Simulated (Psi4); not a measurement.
# UDSD-PBEP86/def2-SVP run of CoF3 (SMILES [F][Co]([F])[F])

Aim: the energy change on altering one bond length of CoF3 at UDSD-PBEP86/def2-SVP, from 2 runs. 

Program for the calculation: Psi4 1.11.

7 further runs of the same task are left out: 6 that didn't finish, 1 set aside as unsound or not needed.

## (1) The system as given

The species is CoF3 (4 atoms), meant as a quintet with charge 0. SMILES: `[F][Co]([F])[F]`. The shape comes from GFN2-xTB, which is rough for such elements, and wasn't checked as a minimum.

Bond lengths: Co1–F2 1.729 Å, Co1–F3 1.729 Å, Co1–F4 1.729 Å. Angles: F2–Co1–F3 120.0°, F2–Co1–F4 120.1°, F3–Co1–F4 119.9°.

## (2) A single-point energy at UDSD-PBEP86/def2-SVP

cof3.inp

```
memory 1600 mb

molecule molecule1 {
  0 5
  Co
  F 1 R2
  F 1 R3 2 A3
  F 1 R4 2 A4 3 D4

  R2 = 1.728681
  R3 = 1.729098
  A3 = 119.96793
  R4 = 1.72869
  A4 = 120.08326
  D4 = -179.98826
  symmetry c1
}

set globals {
  reference            uks
  puream               true
  e_convergence        1e-09
  d_convergence        1e-08
  scf_type             pk
  dft_radial_points    99
  dft_spherical_points 590
  num_frozen_docc      8
  maxiter              200
}

result, w = energy('dsd-pbep86/def2-SVP', return_wfn=True)
```

Command:

```bash
$ psi4 -i cof3.inp -o cof3.out -n 1
```

cof3.out:

```text
[...]
  Running in c1 symmetry.
[...]
  Nuclear repulsion =  266.083754150491075
[...]
  Multiplicity = 5
[...]
  Nalpha       = 29
  Nbeta        = 25
[...]
    Number of basis functions: 73
[...]
   @UKS iter   1: -1675.14907194372881    2.71270e+00   4.42661e-02 DIIS/ADIIS
[...]
   @UKS iter  21: -1680.33706572497999   -2.50111e-12   4.96493e-09 DIIS
[...]
   @S^2 Observed:                6.015220028E+00
[...]
    Orbital Energies [Eh]
    ---------------------
    Alpha Occupied:
       1A   -281.445480     2A    -34.549704     3A    -29.947123
       4A    -29.947081     5A    -29.921401     6A    -25.730424
       7A    -25.730407     8A    -25.730248     9A     -4.682477
      10A     -3.271901    11A     -3.271801    12A     -3.217315
      13A     -1.425130    14A     -1.418539    15A     -1.418407
      16A     -0.916709    17A     -0.916707    18A     -0.896759
      19A     -0.896701    20A     -0.841356    21A     -0.629571
      22A     -0.607677    23A     -0.607661    24A     -0.595561
      25A     -0.575922    26A     -0.571835    27A     -0.571725
      28A     -0.554678    29A     -0.554630
    Alpha Virtual:
[...]
  @UKS Final Energy: -1680.33706572497999
   => Energetics <=
    Nuclear Repulsion Energy =            266.0837541504910746
    One-Electron Energy =               -2857.5559504100792765
    Two-Electron Energy =                 936.8552017421013716
    DFT Exchange-Correlation Energy =     -25.7200712074933264
    Empirical Dispersion Energy =           0.0000000000000000
    VV10 Nonlocal Energy =                  0.0000000000000000
    Total Energy =                      -1680.3370657249799933
[...]
 Multipole Moments:
 ------------------------------------------------------------------------------------
     Multipole            Electronic (a.u.)      Nuclear  (a.u.)        Total (a.u.)
 ------------------------------------------------------------------------------------
 L = 1.  Multiply by 2.5417464519 to convert [e a0] to [Debye]
 Dipole X            :          0.0004044           -0.0000871            0.0003173
 Dipole Y            :         -0.0030279            0.0005955           -0.0024323
 Dipole Z            :          0.0021860           -0.0004405            0.0017455
 Magnitude           :                                                    0.0030106
[...]
```

It took 8.4 s on 1 thread of Intel Xeon 6975P-C (Granite Rapids), shared host; peak memory 0.62 GiB.

## (3) The distorted shape at the same level

cof3.py

```python
import psi4

psi4.set_memory(1600000000)
psi4.set_num_threads(1)
psi4.core.set_output_file('run.log', False)

mol = psi4.geometry("""
0 5
Co     0.252573    -0.453767     0.005066
F      1.981003    -0.480097     0.018226
F     -0.840310     1.510340    -0.017190
F     -0.636687    -1.936187     0.009306
symmetry c1
no_reorient
no_com
""")

psi4.set_options({
    'basis': 'def2-SVP',
    'reference': 'uks',
    'puream': True,
    'e_convergence': 1e-09,
    'd_convergence': 1e-08,
    'scf_type': 'pk',
    'dft_radial_points': 99,
    'dft_spherical_points': 590,
    'num_frozen_docc': 8,
    'maxiter': 200,
})

e_tot, wfn = psi4.energy('dsd-pbep86', molecule=mol, return_wfn=True)
print(f'dsd-pbep86 energy: {e_tot:.10f} Eh')
```

Command:

```bash
$ python cof3.py
```

run.log:

```text
[...]
  Running in c1 symmetry.
[...]
  Nuclear repulsion =  245.116940442068881
[...]
  Multiplicity = 5
[...]
  Nalpha       = 29
  Nbeta        = 25
[...]
    Number of basis functions: 73
[...]
   @UKS iter   1: -1674.10634912557657    3.36367e+00   4.53012e-02 DIIS/ADIIS
[...]
   @UKS iter  30: -1680.27006518597227   -9.54969e-12   7.22673e-09 DIIS
[...]
   @S^2 Observed:                6.079190214E+00
[...]
    Orbital Energies [Eh]
    ---------------------
    Alpha Occupied:
       1A   -281.360862     2A    -34.456939     3A    -29.852584
       4A    -29.848818     5A    -29.837708     6A    -25.772215
       7A    -25.712207     8A    -25.712185     9A     -4.600018
      10A     -3.188643    11A     -3.176048    12A     -3.154128
      13A     -1.426682    14A     -1.401715    15A     -1.397001
      16A     -0.840939    17A     -0.831680    18A     -0.823179
      19A     -0.822367    20A     -0.776497    21A     -0.658837
      22A     -0.594373    23A     -0.592410    24A     -0.591097
      25A     -0.572310    26A     -0.567561    27A     -0.551127
      28A     -0.550691    29A     -0.538031
    Alpha Virtual:
[...]
  @UKS Final Energy: -1680.27006518597227
   => Energetics <=
    Nuclear Repulsion Energy =            245.1169404420688807
    One-Electron Energy =               -2817.7324734775338584
    Two-Electron Energy =                 918.0569797798575564
    DFT Exchange-Correlation Energy =     -25.7115119303648427
    Empirical Dispersion Energy =           0.0000000000000000
    VV10 Nonlocal Energy =                  0.0000000000000000
    Total Energy =                      -1680.2700651859722711
[...]
 Multipole Moments:
 ------------------------------------------------------------------------------------
     Multipole            Electronic (a.u.)      Nuclear  (a.u.)        Total (a.u.)
 ------------------------------------------------------------------------------------
 L = 1.  Multiply by 2.5417464519 to convert [e a0] to [Debye]
 Dipole X            :        -21.6354250           21.4588323           -0.1765927
 Dipole Y            :         38.8782189          -38.5602490            0.3179700
 Dipole Z            :         -0.4383024            0.4343724           -0.0039299
 Magnitude           :                                                    0.3637380
[...]
```

Standard output:

```text
Memory set to   1.490 GiB by Python driver.
  Threads set to 1 by Python driver.
dsd-pbep86 energy: -1680.7188586882 Eh
```

It took 11 s on 1 thread of Intel Xeon 6975P-C (Granite Rapids), shared host; peak memory 0.6 GiB.

## (4) What came out

Level: UDSD-PBEP86/def2-SVP, 8 core orbitals frozen.

| quantity | value |
| --- | --- |
| first shape: total energy | -1680.78900 Eh |
| first shape: HOMO energy (SCF part's orbitals) (highest over α and β) | -14.48 eV |
| first shape: LUMO energy (SCF part's orbitals) (lowest over α and β) | -1.93 eV |
| first shape: ⟨S²⟩ | 6.015 |
| distorted shape: total energy | -1680.71886 Eh |
| distorted shape: HOMO energy (SCF part's orbitals) (highest over α and β) | -11.78 eV |
| distorted shape: LUMO energy (SCF part's orbitals) (lowest over α and β) | -4.23 eV |
| distorted shape: ⟨S²⟩ | 6.079 |
| energy change with the Co1–F3 bond stretched from 1.729 to 2.248 Å | 1.909 eV |

With the Co1–F3 bond stretched from 1.729 to 2.248 Å the energy rises by 1.91 eV (44 kcal/mol). The first shape isn't relaxed at this level, so the change isn't measured from a minimum.
